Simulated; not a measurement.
Relaxation of a periodic cell of 21 atoms, Ba12Pb4O5 (host Ba3PbO, host structure Pm-3m, interstitial O), to a largest force component of 0.08 eV/Å in at most 25 steps.

Theory: DFT PBE, scalar-relativistic, plane waves, PAW. Settings: accuracy low, cutoff 420 eV, k mesh 1x1x1, fermi-dirac smearing 0.05 eV, spin collinear.

```xyz
21
Lattice="-5.4590 5.4590 5.4590 5.4590 -5.4590 5.4590 5.4590 5.4590 -5.4590" Properties=species:S:1:pos:R:3
Ba 0.000 2.729 2.729
Ba 2.729 0.000 2.729
Ba 2.729 2.729 0.000
Pb 0.000 0.000 0.000
O 2.729 2.729 2.729
Ba 5.459 -2.729 2.729
Ba -2.729 5.459 2.729
Ba 2.729 2.729 5.459
Pb 0.000 0.000 5.459
O 2.729 2.729 -2.729
Ba 5.459 2.729 -2.729
Ba 2.729 5.459 2.729
Ba -2.729 2.729 5.459
Pb 0.000 5.459 0.000
O 2.729 -2.729 2.729
Ba 5.459 2.729 2.729
Ba 2.729 5.459 -2.729
Ba 2.729 -2.729 5.459
Pb 5.459 0.000 0.000
O -2.729 2.729 2.729
O 5.468 -0.046 2.687
```

Where does it end, and by what steps?

It converged. The threshold is loose, so the end isn't yet a minimum. Limits of this set-up: coarse k mesh, low accuracy level. After 14 steps the energy has fallen by 1.175 eV; Pb14 moved furthest, 0.78 Å.

```tsv
step	energy less start (eV)	largest force component (eV/Å)	accepted
0	0.0000	0.540	yes
1	-0.2822	0.629	yes
2	-0.4469	0.291	yes
3	-0.5357	0.304	yes
4	-0.6224	0.513	yes
5	-0.6918	0.659	yes
6	-0.9050	0.562	yes
7	-0.9611	0.287	yes
8	-1.0545	0.299	yes
9	-1.0939	0.167	yes
10	-1.1167	0.137	yes
11	-1.1439	0.113	yes
12	-1.1597	0.178	yes
13	-1.1724	0.086	yes
14	-1.1753	0.066	yes
```

```xyz
21
Lattice="-5.4590 5.4590 5.4590 5.4590 -5.4590 5.4590 5.4590 5.4590 -5.4590" Properties=species:S:1:pos:R:3
Ba 0.005 2.587 2.895
Ba 2.883 -0.071 2.374
Ba 2.577 2.744 -0.113
Pb -0.015 0.337 0.129
O 2.784 2.683 2.868
Ba 5.464 -2.576 2.495
Ba -2.944 5.302 2.865
Ba 2.832 2.315 5.436
Pb -0.019 0.195 5.654
O 2.705 2.824 -2.641
Ba 5.466 2.995 -2.667
Ba 2.943 5.307 2.869
Ba -2.830 2.316 5.431
Pb -0.013 5.587 0.774
O 2.765 -2.640 2.813
Ba 5.465 2.550 2.569
Ba 2.584 5.391 -3.088
Ba 2.893 -2.711 5.348
Pb 5.446 0.287 -0.290
O -2.772 2.685 2.865
O 5.461 0.060 2.312
```

Whether the end is a true minimum wasn't checked by a vibrational analysis.

Time of the run: 2.9 min on 2 threads of Arm Neoverse V1, with other jobs on the host, peak memory 0.86 GiB.
